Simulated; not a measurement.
**HCl6 (element-swapped structure): how the settings move a single-point run**

Question: which choices in the input matter for HCl6 (element-swapped structure)?

Method: reference: DFT r2SCAN, plane waves, PAW, scalar-relativistic, no spin polarisation.

### Step 1. The structure to begin with

It takes space group R-3 (No. 148, trigonal). Conventional cell: a = 5.971 Å, b = 5.971 Å, c = 16.359 Å, α = 90.00°, β = 90.00°, γ = 120.00°. H (site symmetry -3) is surrounded by 6 Cl at 2.19 Å. Cl (site symmetry 1) is surrounded by 1 H at 2.19 Å.

Coordinates:

```cif
data_structure
_symmetry_space_group_name_H-M 'P 1'
_symmetry_Int_Tables_number 1
_cell_length_a 5.9707
_cell_length_b 5.9707
_cell_length_c 6.4511
_cell_angle_alpha 62.434
_cell_angle_beta 90.000
_cell_angle_gamma 60.000
_cell_volume 168.35
loop_
_atom_site_label
_atom_site_type_symbol
_atom_site_fract_x
_atom_site_fract_y
_atom_site_fract_z
_atom_site_occupancy
H1 H 0.00000 0.00000 0.00000 1
Cl1 Cl 0.37500 0.84000 0.24000 1
Cl2 Cl 0.78500 0.13500 0.24000 1
Cl3 Cl 0.08000 0.54500 0.24000 1
Cl4 Cl 0.62500 0.16000 0.76000 1
Cl5 Cl 0.21500 0.86500 0.76000 1
Cl6 Cl 0.92000 0.45500 0.76000 1
```

### Step 2. The reference run

The input, input.yaml:

```yaml
crystal:
  lattice:
    - [2.985365, 5.170801, 0.0]
    - [-2.985365, 5.170801, 0.0]
    - [-2.985365, 1.723597, 5.4529]
  atoms:
    - { symbol: H, position: [0.0, 0.0, 0.0] }
    - { symbol: Cl, position: [0.375, 0.84, 0.24] }
    - { symbol: Cl, position: [0.785, 0.135, 0.24] }
    - { symbol: Cl, position: [0.08, 0.545, 0.24] }
    - { symbol: Cl, position: [0.625, 0.16, 0.76] }
    - { symbol: Cl, position: [0.215, 0.865, 0.76] }
    - { symbol: Cl, position: [0.92, 0.455, 0.76] }
  symmetry: { tolerance: 0.0003 }
kpoints:
  mp_grid: { grid: [4, 4, 4], shift: [0, 0, 0] }
magnetization:
  spin_polarized: false
scf:
  occupations: { method: gaussian, width: 0.0445 }
hamiltonian:
  pseudopotentials: { kind: paw }
  xc: r2scan
basis:
  ecutwfc: 500
output:
  forces: true
  stress: true
  eigenvalues: true
  write_density: true
  write_potential: true
  elf: true
  volumetric_format: npy
```

On the command line:

```
dft run input.yaml --threads 1 --pin off --max-ram 2560MiB --backend cpu --events-out ev --progress --plain --runs-dir out
```

The program printed, cut to the lines that bear on the results:

```text
Warning: crystal.lattice misses the space group found at crystal.symmetry.tolerance 3.0e-4 in a digit that the deck types, which is why this is a warning: making the lattice exact moves one of its numbers by a whole unit of that number's last typed decimal, or more. The operation that it [...]
Warning: RAYON_NUM_THREADS=1 ignored (pool sized by the plan → 1); use --threads N
[...]
Pseudopotentials: kind: paw
Pseudopotential: H, paw, valence charge 1, recommended cutoff 500 eV (meta_gga), H.paw
Pseudopotential: Cl, paw, valence charge 7, recommended cutoff 500 eV (meta_gga), Cl.paw
Functional definition: r2SCAN
[...]
Crystal: 7 atoms, lattice volume = 168.350 Å³
Basis set: ecut = 500 eV, 4219 PW (Γ), exchange–correlation on 180×180×192 points (64 copies of the dense FFT grid, shifted against one another)
Bands: 29, of which v1, the nominal top of the filled ones, is band 22 counted from 1 (21 counted from 0)
Symmetry: 6 space group operations
Space group: R-3 (ITA 148), of the structure as read, at distance tolerance 1.7e-3 Å
k-points: 14 of 64
[...]
SCF iter   1: F=—  HF=-6510.826321 eV  |F-HF|=—  |Δ(HF+E_count)|=         —  Δρ=7.18e-3  dr2=5.89e-2  dr2_τ=1.12e-2  ethr=1.77e-3  ⟨swp⟩=7.7  Hψ=2123  notcnv=0  defer=4
[...]
SCF iter   7: F=-6510.823296 eV  HF=-6510.823296 eV  |F-HF|=5.70e-9  |Δ(HF+E_count)|=   2.66e-7  Δρ=3.50e-6  dr2=1.59e-8  dr2_τ=8.76e-10  ethr=2.33e-10  ⟨swp⟩=14.7  Hψ=2836  notcnv=0
[...]
SCF converged after 7 iterations
Free energy (F): -6510.823296 eV
[...]
E sigma→0 (E₀):  -6510.811673 eV
Entropy (-TS):   -0.023245 eV (-3.321 meV/atom)
Fermi energy:    0.019821 eV
[...]
--- Forces (eV/Å), atoms counted from 1 ---
  atom   1  H      0.00000000    -0.00000000     0.00000000
  atom   2  Cl    -0.00157303    -0.09896350    -0.04305634
  atom   3  Cl     0.08649143     0.04811948    -0.04305630
  atom   4  Cl    -0.08491840     0.05084405    -0.04305630
  atom   5  Cl     0.00157303     0.09896350     0.04305634
  atom   6  Cl    -0.08649143    -0.04811948     0.04305630
  atom   7  Cl     0.08491840    -0.05084405     0.04305630
[...]
--- Stress (GPa, compression-positive) ---
       -3.833564      -0.000000      -0.000000
        0.000000      -3.833564      -0.000000
        0.000000      -0.000000      -2.742591
  P = ⅓ Tr σ = -3.4699 GPa (-34.699 kbar)
--- Band table (eV; the first three rows and the last of 14) ---
[...]
```

It took 14 s on 1 thread of Arm Neoverse V2, shared host; peak memory 0.8 GiB.

### Step 3. Changed: dr2_threshold 1.0e-09, ecutwfc 400 eV

Edit input.yaml of step 2 so:

```diff
@@ -20,2 +20,3 @@
   occupations: { method: gaussian, width: 0.0445 }
+  convergence: { dr2_threshold: 1.0e-09 }
 hamiltonian:
@@ -24,3 +25,3 @@
 basis:
-  ecutwfc: 500
+  ecutwfc: "400 eV"
 output:
@@ -29,5 +30 @@
   eigenvalues: true
-  write_density: true
-  write_potential: true
-  elf: true
-  volumetric_format: npy
```

On the command line:

```
dft run input.yaml --threads 1 --pin off --max-ram 2560MiB --backend cpu --events-out ev --progress --plain --runs-dir out
```

The program printed, cut to the lines that bear on the results:

```text
Warning: crystal.lattice misses the space group found at crystal.symmetry.tolerance 3.0e-4 in a digit that the deck types, which is why this is a warning: making the lattice exact moves one of its numbers by a whole unit of that number's last typed decimal, or more. The operation that it [...]
Warning: basis.ecutwfc = 400 eV is below the records' recommended 500 eV, and the density's cutoff is lower with it unless basis.ecutrho_ratio is high enough to keep the records' density cutoff: compare with a run at a higher cutoff
Warning: output.stress: scf.convergence.dr2_threshold = 1e-9 eV is looser than the 7e-10 eV advised for a printed stress (1e-10 eV for each atom of the cell: 7). What an SCF threshold leaves in a stress goes as its square root, and in the free energy as the threshold itself, and one [...]
Warning: RAYON_NUM_THREADS=1 ignored (pool sized by the plan → 1); use --threads N
[...]
[... 4 set-up lines as earlier in the session ...]
[...]
Crystal: 7 atoms, lattice volume = 168.350 Å³
[...]
Bands: 29, of which v1, the nominal top of the filled ones, is band 22 counted from 1 (21 counted from 0)
[... 2 set-up lines as earlier in the session ...]
k-points: 14 of 64
[...]
SCF iter   1: F=—  HF=-6510.821525 eV  |F-HF|=—  |Δ(HF+E_count)|=         —  Δρ=7.16e-3  dr2=5.91e-2  dr2_τ=1.10e-2  ethr=1.77e-3  ⟨swp⟩=7.9  Hψ=2135  notcnv=0  defer=6
[...]
SCF iter   9: F=-6510.818422 eV  HF=-6510.818422 eV  |F-HF|=5.46e-12  |Δ(HF+E_count)|=   1.43e-9  Δρ=3.16e-7  dr2=1.45e-10  dr2_τ=8.29e-12  ethr=2.33e-12  ⟨swp⟩=10.7  Hψ=1641  notcnv=0
[...]
SCF converged after 9 iterations
Free energy (F): -6510.818422 eV
[...]
E sigma→0 (E₀):  -6510.806799 eV
Entropy (-TS):   -0.023245 eV (-3.321 meV/atom)
Fermi energy:    0.019938 eV
[...]
--- Forces (eV/Å), atoms counted from 1 ---
  atom   1  H     -0.00000000     0.00000000     0.00000000
  atom   2  Cl    -0.00177069    -0.09928122    -0.04338807
  atom   3  Cl     0.08686541     0.04810717    -0.04338802
  atom   4  Cl    -0.08509472     0.05117409    -0.04338802
  atom   5  Cl     0.00177069     0.09928122     0.04338807
  atom   6  Cl    -0.08686541    -0.04810717     0.04338802
  atom   7  Cl     0.08509472    -0.05117409     0.04338802
[...]
--- Stress (GPa, compression-positive) ---
       -3.835902       0.000000       0.000000
       -0.000000      -3.835902      -0.000000
        0.000000      -0.000000      -2.743380
  P = ⅓ Tr σ = -3.4717 GPa (-34.717 kbar)
--- Band table (eV; the first three rows and the last of 14) ---
[...]
```

Wall time 10 s (1 thread of Arm Neoverse V2, shared host); peak memory 0.66 GiB.

Changing the convergence setting and cutoff moves the energy by +0.7 meV/atom. The lower cutoff gives the higher energy: the smaller basis describes the state less well. The log warns that the cutoff is under what these potentials recommend, so the shift is basis error.

### Step 4. Variant: ecutwfc 300 eV

Edit input.yaml of step 2 so:

```diff
@@ -24,3 +24,3 @@
 basis:
-  ecutwfc: 500
+  ecutwfc: "300 eV"
 output:
```

On the command line:

```
dft run input.yaml --threads 1 --pin off --max-ram 2560MiB --backend cpu --events-out ev --progress --plain --runs-dir out
```

The program printed:

```text
Warning: crystal.lattice misses the space group found at crystal.symmetry.tolerance 3.0e-4 in a digit that the deck types, which is why this is a warning: making the lattice exact moves one of its numbers by a whole unit of that number's last typed decimal, or more. The operation that it misses by the most changes a squared length by the fraction 1.43e-6. The run uses the lattice that is a stretch of the typed one, with no rotation, onto the one that keeps every operation to a double's rounding (on a very oblique basis the stretch itself rounds by more); the deck's lattice vector that moved farthest moved by 2.36e-6 Å. To run the lattice as typed, set crystal.symmetry.tolerance under 1.42e-6, the least fraction by which an operation that the lattice misses changes a squared length (the same key also sets how far an atom may lie from its image, so lowering it can lose operations that the atoms keep only within it), or set crystal.symmetry.detect: false (a key that needs symmetry detection or time reversal refuses this as the deck is read). crystal.lattice made exact, in Å and degrees: [[2.985364174638107, 5.170802429568886, 1.5804443949960657e-6], [-2.985364174638107, 5.170802429568886, 1.5804443946703015e-6], [-2.9853641746381068, 1.7235991431893984, 5.4529005268155615]]. Pasted over the deck's crystal.lattice, beside positions in fractional coordinates, it runs the same cell (given as lengths and angles, that cell in the form's own orientation, a rigid turn of the misfit's size from the one run here, for which a checkpoint.post_process_only pass over this run's state can be refused: where this run relaxes nothing, give such a pass this deck's own crystal.lattice, as typed; behind a relaxation, as crystal.lattice, the state's own cell, identity.cell in its checkpoint.json), and a matrix so pasted ends this notice, except on a very skew basis of the lattice, where the rounding of the pasted numbers themselves can read as a misfit: the cell is then moved again, and that move is told again. The lattice as run is in this notice's lattice.as_run_ang field (Run.prep()["deck_notices"] in Python, the deck_notice line of an events file, deck_notices of dft run --dry-run=json, or deck_notices in record.json in the deck's checkpoint.write directory).
Warning: basis.ecutwfc = 300 eV is below the records' recommended 500 eV, and the density's cutoff is lower with it unless basis.ecutrho_ratio is high enough to keep the records' density cutoff: compare with a run at a higher cutoff
Warning: RAYON_NUM_THREADS=1 ignored (pool sized by the plan → 1); use --threads N
Engine: dft, aarch64-unknown-linux-gnu
[... 4 set-up lines as earlier in the session ...]
  parameter k0 = 0.174
  parameter k1 = 0.065
  parameter a1 = 4.9479
  exchange = r2scan_x(k0 = k0, k1 = k1, a1 = a1)
  correlation = r2scan_c
Crystal: 7 atoms, lattice volume = 168.350 Å³
Basis set: ecut = 300 eV, 1959 PW (Γ), exchange–correlation on 144×144×160 points (64 copies of the dense FFT grid, shifted against one another)
Bands: 29, of which v1, the nominal top of the filled ones, is band 22 counted from 1 (21 counted from 0)
[... 2 set-up lines as earlier in the session ...]
k-points: 14 of 64
Non-local potential: H, projectors of the file, l = 0: 2, l = 1: 1
Non-local potential: Cl, projectors of the file, l = 0: 2, l = 1: 2, l = 2: 2
PAW form: soft (Blöchl's): semilocal exchange-correlation on the pseudo side does not see the compensation charge
PAW frozen core: Cl, regenerated for the run's functional (the file was generated under x = pbe(κ = 0.804, μ = 0.2195149727645171), c = pbe(β = 0.06672455060314922))
PAW one-centre angular grid: H, 302 points (default); XC on 160 Gauss nodes
PAW one-centre angular grid: Cl, 302 points (default); XC on 160 Gauss nodes
Initial density: superposition of atomic densities (neutral atoms: chi_scale 0, normalization atom), corrected by the library's trained network
Initial wavefunctions: pseudopotential atomic-orbital guess
Functional: x = r2scan, c = r2scan; τ floored in thin density (d = 2e-4 eV/Å³)
SCF iter   1: F=—  HF=-6510.754985 eV  |F-HF|=—  |Δ(HF+E_count)|=         —  Δρ=7.52e-3  dr2=6.28e-2  dr2_τ=1.45e-2  ethr=1.77e-3  ⟨swp⟩=7.7  Hψ=2091  notcnv=0  defer=5
preconditioner: auto → LDOS  [metal: Δε(μ)=0.019 eV  Ē_g=11.195 eV  σ=0.044 eV  W_gap=0.23  n_scr=26 (ndim 8)  ℏωp=18.8 eV  f_vac=0.017  D(μ)=23.31/eV (n_scr^D=338)  β→1.0]
SCF iter   2: F=—  HF=-6510.752340 eV  |F-HF|=—  |Δ(HF+E_count)|=   2.65e-3  Δρ=3.19e-3  dr2=9.18e-3  dr2_τ=7.08e-4  ethr=1.46e-4  ⟨swp⟩=2.1  Hψ=820  notcnv=0  defer=21
SCF iter   3: F=—  HF=-6510.752147 eV  |F-HF|=—  |Δ(HF+E_count)|=   1.94e-4  Δρ=8.04e-4  dr2=8.06e-4  dr2_τ=3.35e-5  ethr=2.14e-5  ⟨swp⟩=2.0  Hψ=680  notcnv=0  defer=21
SCF iter   4: F=—  HF=-6510.752160 eV  |F-HF|=—  |Δ(HF+E_count)|=   1.36e-5  Δρ=2.17e-4  dr2=1.05e-4  dr2_τ=2.55e-6  ethr=1.87e-6  ⟨swp⟩=1.0  Hψ=385  notcnv=0  defer=21
SCF iter   5: F=—  HF=-6510.752194 eV  |F-HF|=—  |Δ(HF+E_count)|=   3.38e-5  Δρ=1.03e-4  dr2=1.52e-5  dr2_τ=2.73e-7  ethr=2.43e-7  ⟨swp⟩=2.1  Hψ=690  notcnv=0  defer=21
SCF iter   6: F=—  HF=-6510.752183 eV  |F-HF|=—  |Δ(HF+E_count)|=   1.12e-5  Δρ=1.42e-5  dr2=2.15e-7  dr2_τ=1.56e-8  ethr=3.54e-8  ⟨swp⟩=2.0  Hψ=689  notcnv=0  defer=21
SCF iter   7: F=-6510.752183 eV  HF=-6510.752183 eV  |F-HF|=7.78e-9  |Δ(HF+E_count)|=   1.94e-7  Δρ=3.78e-6  dr2=1.69e-8  dr2_τ=1.22e-9  ethr=2.33e-10  ⟨swp⟩=13.6  Hψ=2735  notcnv=0
SCF 1 converged in 7 iterations: F = -6510.752183 eV  dr2 = 1.69e-8
SCF converged after 7 iterations
Free energy (F): -6510.752183 eV
Harris-Foulkes:  -6510.752183 eV  (|F-HF|=7.78e-9)
Internal energy: -6510.728945 eV  (E = F + TS)
E sigma→0 (E₀):  -6510.740564 eV
Entropy (-TS):   -0.023239 eV (-3.320 meV/atom)
Fermi energy:    0.020477 eV
--- Per-component energies (eV) ---
  E_band       = -211.177500
  E_kinetic    = 952.006992
  E_local      = -1445.740271  (includes V_loc(G=0)·N_el)
  E_nonlocal   = 171.329538
  E_hartree    = 417.399964
  E_xc         = -616.883524
  E_vxc        = -798.646431  (∫ρ·V_xc dr)
  E_paw        = -3995.978849  (= ΣΔE_a)
  E_vpaw       = 31.798420  (= ΣTr[D̂ρ^β])
  E_aug_tail   = 0.002689  (compensation charges beyond the density's cutoff)
  E_vtau       = 43.270341  (kinetic-family band-sum trace: ∫τ·v_τ [+ j·A + Jᵃ·Aᵃ] dr)
  E_ewald      = -1992.047043
  E_core_change = -0.818441  (= ΣΔE_core)
  E_smearing   = -0.023239  (= −TS)
  E_closure    = -0.000000  (closes the sum)
  Σ components = -6510.752183   (vs F -6510.752183, Δ=0.00e0)
--- Forces (eV/Å), atoms counted from 1 ---
  atom   1  H      0.00000000     0.00000000     0.00000000
  atom   2  Cl    -0.00468797    -0.10497815    -0.04826687
  atom   3  Cl     0.09325774     0.04842919    -0.04826682
  atom   4  Cl    -0.08856977     0.05654900    -0.04826682
  atom   5  Cl     0.00468797     0.10497815     0.04826687
  atom   6  Cl    -0.09325774    -0.04842919     0.04826682
  atom   7  Cl     0.08856977    -0.05654900     0.04826682
  max |Σ_I F_I| component: 6.94e-18 eV/Å
--- Stress (GPa, compression-positive) ---
       -3.841359      -0.000000      -0.000000
        0.000000      -3.841359      -0.000000
        0.000000      -0.000000      -2.742291
  P = ⅓ Tr σ = -3.4750 GPa (-34.750 kbar)
--- Band table (eV; the first three rows and the last of 14) ---
  k-point 0: bands = ["-14.9387", "-13.8367", "-13.6409", "-13.6409", "-13.4936", "-13.4936", "-4.8341", "-2.7949", "-2.4863", "-2.4863", "-2.4512", "-2.3491", "-2.3491", "-1.2503", "-0.7690", "-0.3884", "-0.3884", "-0.1929", "-0.1929", "0.0477", "0.0477", "0.3650", "0.3650", "0.4291", "3.5908", "9.0660", "9.8652", "11.5933", "11.7001"]
  k-point 1: bands = ["-14.8253", "-13.9950", "-13.6738", "-13.6738", "-13.4615", "-13.4615", "-4.6646", "-2.6646", "-2.5332", "-2.5332", "-2.2781", "-1.9860", "-1.9860", "-1.3798", "-0.9215", "-0.9215", "-0.6288", "-0.2696", "-0.0835", "-0.0835", "0.0981", "0.0981", "0.3197", "0.3197", "3.6836", "9.4228", "10.1485", "11.1018", "11.5784"]
  k-point 2: bands = ["-14.6426", "-14.2214", "-13.6988", "-13.6988", "-13.4374", "-13.4374", "-4.5185", "-2.2536", "-2.2536", "-2.2129", "-2.1045", "-2.1045", "-2.0925", "-1.4944", "-1.2283", "-0.9217", "-0.9217", "-0.4956", "-0.3510", "-0.3510", "0.1935", "0.1935", "0.2239", "0.2239", "3.7217", "9.9809", "10.1904", "11.2730", "11.3810"]
  k-point 13: bands = ["-14.5232", "-14.0079", "-13.8782", "-13.8536", "-13.4921", "-13.4411", "-4.4539", "-2.6752", "-2.3876", "-2.2806", "-2.0805", "-1.9733", "-1.7945", "-1.3807", "-0.9452", "-0.7238", "-0.5877", "-0.5410", "-0.2433", "-0.1109", "-0.0642", "-0.0431", "0.0452", "0.1448", "3.6497", "10.1763", "10.4495", "10.7058", "10.8361"]
```

It took 8.1 s on 1 thread of Arm Neoverse V2, shared host; peak memory 0.54 GiB.

Changing the cutoff moves the energy by +10.2 meV/atom. The lower cutoff gives the higher energy: the smaller basis describes the state less well. The log warns that the cutoff is under what these potentials recommend, so the shift is basis error. Cost: 8.1 s against 14 s. The variant is not converged in its settings.

(Part 1 of 2 ends here.)
